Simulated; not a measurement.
# Nb2C3: from a guess to a relaxed structure, part 2 of 2

Aim: relax a trial structure of Nb2C3 and see where it ends.

DFT PBE, scalar-relativistic, plane waves, PAW. Earlier steps stand in the parts before.

### Step 4. Relaxation on the finer mesh

The end of the coarse run is made exact in the group found at a tolerance of 0.06 Å and reduced to its primitive cell.

Input file input.yaml:

```yaml
crystal:
  lattice:
    - [4.0349383166, 0.0, 0.0]
    - [0.0, 4.0349383166, 0.0]
    - [0.0, 0.0, 4.0349383166]
  atoms:
    - { symbol: Nb, position: [0.5, 0.5, 0.5] }
    - { symbol: Nb, position: [0.0, 0.0, 0.0] }
    - { symbol: C, position: [0.5, 0.0, 0.0] }
    - { symbol: C, position: [0.0, 0.5, 0.0] }
    - { symbol: C, position: [0.0, 0.0, 0.5] }
basis:
  ecutwfc: 420
kpoints:
  mp_grid: { grid: [10, 10, 10] }
hamiltonian:
  xc: pbe
scf:
  occupations: { method: gaussian, width: 0.1 }
output:
  forces: true
  stress: true
  eigenvalues: true
relax:
  adjacent_minimum: "off"
  f_tol: 0.01
  max_steps: 80
  cell: { stress_tol: 0.05 }
```

The run is started by

```sh
> dft run input.yaml --threads 1 --pin off --max-ram 2048MiB --backend cpu --events-out ev --progress --plain --runs-dir out
```

Log:

```text
Warning: RAYON_NUM_THREADS=1 ignored (pool sized by the plan → 1); use --threads N
Engine: dft, aarch64-unknown-linux-gnu
Pseudopotentials: kind: paw
Pseudopotential: Nb, paw, valence charge 13, recommended cutoff 420 eV (normal), Nb.paw
Pseudopotential: C, paw, valence charge 4, recommended cutoff 420 eV (normal), C.paw
Functional definition: PBE
  parameter kappa = 0.804
  parameter beta = 0.06672455060314922
  exchange = pbe_x(kappa = kappa, mu = beta*pi^2/3)
  correlation = pbe_c(beta = beta)
Crystal: 5 atoms, lattice volume = 65.692 Å³
Basis set: ecut = 420 eV, 1309 PW (Γ), exchange–correlation on 54×54×54 points (8 copies of the dense FFT grid, shifted against one another)
Bands: 24, of which v1, the nominal top of the filled ones, is band 19 counted from 1 (18 counted from 0)
Symmetry: 48 space group operations
Space group: Pm-3m (ITA 221), of the structure as read, at distance tolerance 4.0e-5 Å
k-points: 56 of 1000
Non-local potential: Nb, projectors of the file, l = 0: 3, l = 1: 2, l = 2: 2, l = 3: 1
Non-local potential: C, projectors of the file, l = 0: 2, l = 1: 2, l = 2: 1
PAW form: soft (Blöchl's): semilocal exchange-correlation on the pseudo side does not see the compensation charge
PAW one-centre angular grid: Nb, 590 points (default); XC on 64 Gauss nodes
PAW one-centre angular grid: C, 110 points (default); XC on 64 Gauss nodes
Initial density: superposition of atomic densities (neutral atoms: chi_scale 0, normalization atom), corrected by the library's trained network
Initial wavefunctions: pseudopotential atomic-orbital guess
Functional: x = pbe(κ = 0.804, μ = 0.2195149727645171), c = pbe(β = 0.06672455060314922)
SCF iter   1: F=—  HF=-9848.567929 eV  |F-HF|=—  |Δ(HF+E_count)|=         —  Δρ=8.92e-3  dr2=6.47e-2  ethr=1.77e-3  ⟨swp⟩=4.7  Hψ=5711  notcnv=0
preconditioner: auto → Kerker (q_TF=auto, 2.490 Å⁻¹)  [metal: Δε(μ)=0.029 eV  Ē_g=5.853 eV  σ=0.100 eV  W_gap=0.16  n_scr=18 (ndim 8)  ℏωp=21.5 eV  f_vac=0.000  D(μ)=4.97/eV (n_scr^D=56)]
SCF iter   2: F=—  HF=-9848.559597 eV  |F-HF|=—  |Δ(HF+E_count)|=   8.33e-3  Δρ=3.93e-3  dr2=1.17e-2  ethr=1.70e-4  ⟨swp⟩=1.4  Hψ=1819  notcnv=0  defer=1
SCF iter   3: F=—  HF=-9848.559074 eV  |F-HF|=—  |Δ(HF+E_count)|=   5.22e-4  Δρ=6.51e-4  dr2=9.64e-5  ethr=3.09e-5  ⟨swp⟩=2.0  Hψ=1646  notcnv=0  defer=1
SCF iter   4: F=—  HF=-9848.559110 eV  |F-HF|=—  |Δ(HF+E_count)|=   3.56e-5  Δρ=2.62e-4  dr2=2.07e-5  ethr=2.54e-7  ⟨swp⟩=2.2  Hψ=1913  notcnv=0  defer=1
SCF iter   5: F=—  HF=-9848.559131 eV  |F-HF|=—  |Δ(HF+E_count)|=   2.11e-5  Δρ=3.57e-5  dr2=8.75e-7  ethr=5.44e-8  ⟨swp⟩=2.1  Hψ=1958  notcnv=0  defer=1
SCF iter   6: F=-9848.559131 eV  HF=-9848.559131 eV  |F-HF|=1.79e-8  |Δ(HF+E_count)|=   3.05e-7  Δρ=6.80e-6  dr2=3.43e-8  ethr=2.63e-10  ⟨swp⟩=5.6  Hψ=5710  notcnv=0
SCF 1 converged in 6 iterations: F = -9848.559131 eV  dr2 = 3.43e-8
relax step   1: F+E_penalty+E_count = -9848.55913140 eV  Δ(F+E_penalty+E_count) = +0.000e0 eV  max|allowed force component| = 4.634e-29 eV/Å  Δτ_max = 0.0000 Å  P = +0.142 GPa  Ω = 65.692 Å³  (6 SCF iters, dr2 threshold 1.00e-7 eV, accepted)
Crystal: 5 atoms, lattice volume = 65.754 Å³
Initial density: handed on by an earlier stage of this run
Initial wavefunctions: those handed on with the density
iter 1 solved again at ethr=5.77e-7 eV; its pass at ethr=3.10e-3 eV (dr2=2.19e-4 eV) is discarded
SCF iter   1: F=—  HF=-9848.559125 eV  |F-HF|=—  |Δ(HF+E_count)|=         —  Δρ=3.66e-4  dr2=2.17e-4  ethr=5.77e-7  ⟨swp⟩=1.0  Hψ=5958  notcnv=0
preconditioner: auto → Kerker (q_TF=auto, 2.490 Å⁻¹)  [metal: Δε(μ)=0.026 eV  Ē_g=5.825 eV  σ=0.100 eV  W_gap=0.15  n_scr=18 (ndim 8)  ℏωp=21.5 eV  f_vac=0.000  D(μ)=5.14/eV (n_scr^D=56)]
SCF iter   2: F=—  HF=-9848.559112 eV  |F-HF|=—  |Δ(HF+E_count)|=   1.31e-5  Δρ=1.68e-4  dr2=4.64e-5  ethr=5.71e-7  ⟨swp⟩=1.0  Hψ=1344  notcnv=0
SCF iter   3: F=—  HF=-9848.559061 eV  |F-HF|=—  |Δ(HF+E_count)|=   5.09e-5  Δρ=2.32e-5  dr2=2.61e-7  ethr=1.22e-7  ⟨swp⟩=1.5  Hψ=1376  notcnv=0
SCF iter   4: F=—  HF=-9848.559062 eV  |F-HF|=—  |Δ(HF+E_count)|=   4.73e-8  Δρ=8.05e-6  dr2=5.89e-8  ethr=6.86e-10  ⟨swp⟩=2.0  Hψ=1920  notcnv=0
iter 5 did not close the SCF: its close was put off for the readings that it lacked (scf_convergence_deferred on its scf_iter line)
SCF iter   5: F=-9848.559062 eV  HF=-9848.559062 eV  |F-HF|=3.69e-9  |Δ(HF+E_count)|=   9.83e-9  Δρ=2.77e-6  dr2=5.19e-9  ethr=1.55e-10  ⟨swp⟩=2.0  Hψ=1784  notcnv=0
SCF iter   6: F=-9848.559062 eV  HF=-9848.559062 eV  |F-HF|=1.67e-10  |Δ(HF+E_count)|=  5.46e-10  Δρ=5.28e-7  dr2=2.45e-10  ethr=1.37e-11  ⟨swp⟩=1.8  Hψ=4167  notcnv=0
SCF 2 converged in 6 iterations: F = -9848.559062 eV  dr2 = 2.45e-10
relax step   2: F+E_penalty+E_count = -9848.55906151 eV  Δ(F+E_penalty+E_count) = +6.989e-5 eV  max|allowed force component| = 5.910e-30 eV/Å  Δτ_max = 0.0000 Å  P = -0.009 GPa  Ω = 65.754 Å³  energy of the carried Pulay correction = -9.573e-5 eV  (6 SCF iters, dr2 threshold 5.06e-8 eV, accepted)
Initial wavefunctions: pseudopotential atomic-orbital guess (no wavefunctions were taken with the density)
iter 1 solved again at ethr=4.43e-7 eV; its pass at ethr=3.10e-3 eV (dr2=1.68e-4 eV) is discarded
SCF iter   1: F=—  HF=-9848.559158 eV  |F-HF|=—  |Δ(HF+E_count)|=         —  Δρ=4.73e-6  dr2=4.88e-9  ethr=4.43e-7  ⟨swp⟩=2.8  Hψ=8800  notcnv=0
eigensolver tolerance schedule: the retry pair's looser diagonalisation over-reported the residual by 34491.42 of it (diagonalisation noise at an unbounded share of the residual, at the tolerance the schedule requests for it); recorded, not acted on — ethr = c·dr2/N_el stays at c = 1.0e-1
preconditioner: auto → Kerker (q_TF=auto, 2.490 Å⁻¹)  [metal: Δε(μ)=0.026 eV  Ē_g=5.826 eV  σ=0.100 eV  W_gap=0.15  n_scr=18 (ndim 8)  ℏωp=21.5 eV  f_vac=0.000  D(μ)=5.13/eV (n_scr^D=56)]
SCF iter   2: F=—  HF=-9848.559107 eV  |F-HF|=—  |Δ(HF+E_count)|=   5.15e-5  Δρ=2.25e-6  dr2=7.54e-10  ethr=1.28e-11  ⟨swp⟩=3.6  Hψ=3250  notcnv=0
SCF iter   3: F=—  HF=-9848.559107 eV  |F-HF|=—  |Δ(HF+E_count)|=  5.02e-10  Δρ=1.54e-6  dr2=3.49e-10  ethr=1.98e-12  ⟨swp⟩=1.0  Hψ=1347  notcnv=0
iter 4 did not close the SCF: its close was put off for the readings that it lacked (scf_convergence_deferred on its scf_iter line)
SCF iter   4: F=-9848.559107 eV  HF=-9848.559107 eV  |F-HF|=9.09e-12  |Δ(HF+E_count)|=  4.40e-10  Δρ=2.56e-7  dr2=7.94e-12  ethr=1.00e-12  ⟨swp⟩=2.3  Hψ=2105  notcnv=0
iter 5 did not close the SCF: its close was put off for the readings that it lacked (scf_convergence_deferred on its scf_iter line)
SCF iter   5: F=-9848.559107 eV  HF=-9848.559107 eV  |F-HF|=1.82e-12  |Δ(HF+E_count)|=  1.27e-11  Δρ=6.17e-8  dr2=5.87e-13  ethr=1.00e-12  ⟨swp⟩=1.0  Hψ=1344  notcnv=0
iter 6 did not close the SCF: its close was put off for the readings that it lacked (scf_convergence_deferred on its scf_iter line)
SCF iter   6: F=-9848.559107 eV  HF=-9848.559107 eV  |F-HF|=0.00e0  |Δ(HF+E_count)|=  1.82e-12  Δρ=1.43e-8  dr2=4.56e-14  ethr=1.00e-12  ⟨swp⟩=1.0  Hψ=1344  notcnv=0
iter 7 did not close the SCF: its close was put off for the readings that it lacked (scf_convergence_deferred on its scf_iter line)
SCF iter   7: F=-9848.559107 eV  HF=-9848.559107 eV  |F-HF|=1.82e-12  |Δ(HF+E_count)|=  1.82e-12  Δρ=8.38e-9  dr2=1.04e-14  ethr=1.00e-12  ⟨swp⟩=1.0  Hψ=1344  notcnv=0
SCF iter   8: F=-9848.559107 eV  HF=-9848.559107 eV  |F-HF|=0.00e0  |Δ(HF+E_count)|=  1.82e-12  Δρ=1.84e-9  dr2=1.48e-15  ethr=1.00e-12  ⟨swp⟩=1.4  Hψ=2966  notcnv=0
SCF 3 converged in 8 iterations: F = -9848.559107 eV  dr2 = 1.48e-15
relax step   3: F+E_penalty+E_count = -9848.55910653 eV  Δ(F+E_penalty+E_count) = -4.502e-5 eV  max|allowed force component| = 3.389e-30 eV/Å  Δτ_max = 0.0000 Å  P = -0.007 GPa  Ω = 65.754 Å³  stress off target by 7.24e-3 GPa  SCF on the basis re-selected at this cell (its energy is not comparable with the rows above)  (8 SCF iters)
basis re-selected at this cell: Δ(F+E_penalty+E_count) = -4.502e-5 eV, ΔP = +0.002 GPa vs the last step (what re-selecting the basis moved, of the pressure what is left beyond the Pulay correction that the steps carried, after the strain that the cell walked since its last selection, with what the two solves' SCF thresholds leave and, on support functions, any second-order correction that the steps lacked; it is no measure of the basis error at this ecutwfc). This SCF's stress stands 7.24e-3 GPa from its target on what of the cell is left free (relax.cell.stress_tol is 5.00e-2 GPa) and its largest allowed force component is 3.39e-30 eV/Å (relax.f_tol is 1.00e-2 eV/Å): within both
SCF converged after 8 iterations
Free energy (F): -9848.559107 eV
Harris-Foulkes:  -9848.559107 eV  (|F-HF|=0.00e0)
Internal energy: -9848.533455 eV  (E = F + TS)
E sigma→0 (E₀):  -9848.546281 eV
Entropy (-TS):   -0.025652 eV (-5.130 meV/atom)
Fermi energy:    12.692872 eV
--- Per-component energies (eV) ---
  E_band       = -220.470776
  E_kinetic    = 1035.959621
  E_local      = -1971.575649  (includes V_loc(G=0)·N_el)
  E_nonlocal   = 321.417753
  E_hartree    = 610.233755
  E_xc         = -489.509288
  E_vxc        = -596.770455  (∫ρ·V_xc dr)
  E_paw        = -6440.583737  (= ΣΔE_a)
  E_vpaw       = -229.969595  (= ΣTr[D̂ρ^β])
  E_aug_tail   = 0.000041  (compensation charges beyond the density's cutoff)
  E_ewald      = -2914.475950
  E_smearing   = -0.025652  (= −TS)
  E_closure    = -0.000000  (closes the sum)
  Σ components = -9848.559107   (vs F -9848.559107, Δ=0.00e0)
--- Forces (eV/Å), atoms counted from 1 ---
  atom   1  Nb     0.00000000    -0.00000000     0.00000000
  atom   2  Nb     0.00000000    -0.00000000    -0.00000000
  atom   3  C     -0.00000000    -0.00000000    -0.00000000
  atom   4  C     -0.00000000     0.00000000     0.00000000
  atom   5  C     -0.00000000    -0.00000000     0.00000000
  max |Σ_I F_I| component: 4.09e-30 eV/Å
--- Stress (GPa, compression-positive) ---
       -0.007242      -0.000000      -0.000000
       -0.000000      -0.007242      -0.000000
       -0.000000      -0.000000      -0.007242
  P = ⅓ Tr σ = -0.0072 GPa (-0.072 kbar)
--- Band table (eV; the first three rows and the last of 56) ---
  k-point 0: bands = ["-43.7663", "-41.6202", "-19.6884", "-19.6884", "-19.6884", "-17.9792", "-17.9792", "-17.9792", "0.5069", "2.6661", "2.6661", "10.3205", "10.3205", "10.3205", "11.8952", "11.8952", "11.8952", "12.2171", "12.2171", "12.7137", "12.7137", "12.7137", "14.4722", "14.4722"]
  k-point 1: bands = ["-43.7662", "-41.6201", "-19.6906", "-19.6879", "-19.6879", "-17.9839", "-17.9791", "-17.9791", "0.5921", "2.6860", "2.7164", "10.0954", "10.2357", "10.2357", "11.3837", "11.3837", "11.5758", "11.9443", "12.2919", "13.2996", "13.2996", "13.3900", "13.9417", "14.1814"]
  k-point 2: bands = ["-43.7659", "-41.6201", "-19.6963", "-19.6866", "-19.6866", "-17.9963", "-17.9787", "-17.9787", "0.8260", "2.7393", "2.8565", "9.5557", "10.0364", "10.0364", "10.7297", "10.7297", "10.8376", "12.0881", "12.3421", "13.0131", "14.0271", "14.0271", "14.1627", "14.1627"]
  k-point 55: bands = ["-43.7634", "-41.6191", "-19.7054", "-19.7054", "-19.7054", "-18.0158", "-18.0158", "-18.0158", "3.9639", "3.9639", "3.9639", "7.3643", "7.3643", "7.3643", "8.1715", "8.1715", "8.6043", "13.4304", "13.4304", "13.5758", "13.5758", "13.5758", "14.8424", "14.8424"]
--- Relaxed structure (2 steps of the walk, 2 accepted, 1 SCFs on fresh bases) ---
  F+E_penalty+E_count = -9848.55910653 eV   max|allowed force component| = 3.389e-30 eV/Å   (the final SCF, on the basis selected at the relaxed cell)
  cell:  # Å, volume = 65.7539 Å³
    - [4.03620983582043, 2.407412430484045e-35, 8.024708101613482e-36]
    - [1.6049416203226965e-35, 4.03620983582043, 0.0]
    - [8.024708101613482e-36, 0.0, 4.03620983582043]
  atoms:
    - { symbol: Nb, position: [0.5, 0.5, 0.5] }
    - { symbol: Nb, position: [-2.427741265969764e-38, -7.186114147270504e-39, 3.4959474229964605e-39] }
    - { symbol: C, position: [0.5, 1.02936229677119e-38, -2.330631615330908e-39] }
    - { symbol: C, position: [-1.2624254583042474e-38, 0.5, 9.322526461323897e-39] }
    - { symbol: C, position: [-2.4277412659697515e-38, -5.243921134494691e-39, 0.5] }
```

Wall time 16 s (1 thread of Arm Neoverse V1, shared host); peak memory 0.36 GiB.

Step by step:

| step | energy from step 1 (eV/cell) | largest force component (eV/Å) | pressure (GPa) | volume (Å³) |
| --- | --- | --- | --- | --- |
| 1 | 0.0000 | 0.0000 | 0.14 | 65.69 |
| 2 | 0.0001 | 0.0000 | -0.01 | 65.75 |
| 3 | 0.0000 | 0.0000 | -0.01 | 65.75 |

Step 1 is the start. Step 3 repeats the geometry before it on a plane-wave basis chosen anew for that cell, so its energy need not be comparable with the rows above.

|  | before | after | change |
| --- | --- | --- | --- |
| a (Å) | 4.035 | 4.036 | 0.0 % |
| b (Å) | 4.035 | 4.036 | 0.0 % |
| c (Å) | 4.035 | 4.036 | 0.0 % |
| volume (Å³/atom) | 13.14 | 13.15 | +0.1 % |
| shortest distance (Å) | 2.017 | 2.018 | 0.0 % |
| space group (0.01 Å) | Pm-3m | Pm-3m | same |

The run keeps the 48 symmetry operations of the start, so it could not have lowered the symmetry.

### Step 5. Summary of results

What follows sums up all 2 parts. Changes of volume or cell count from the first structure of part 1.

| quantity | value |
| --- | --- |
| symmetry at the end (tolerance 0.05 Å) | space group Pm-3m (No. 221) |
| conventional cell | a = 4.036 Å, b = 4.036 Å, c = 4.036 Å, α = 90.00°, β = 90.00°, γ = 90.00° |
| volume | 13.15 Å³/atom |
| energy over the elements | +1.77 eV/atom |
| gap on the mesh | none (metal) |

**Reading.** The space group Pm-3m (No. 221) is kept, and the volume per atom grows by 6.1 % from the first guess. With a positive formation energy it can't be a ground state. No finished test with a distortion of lower symmetry is shown, so the end may be a saddle point.
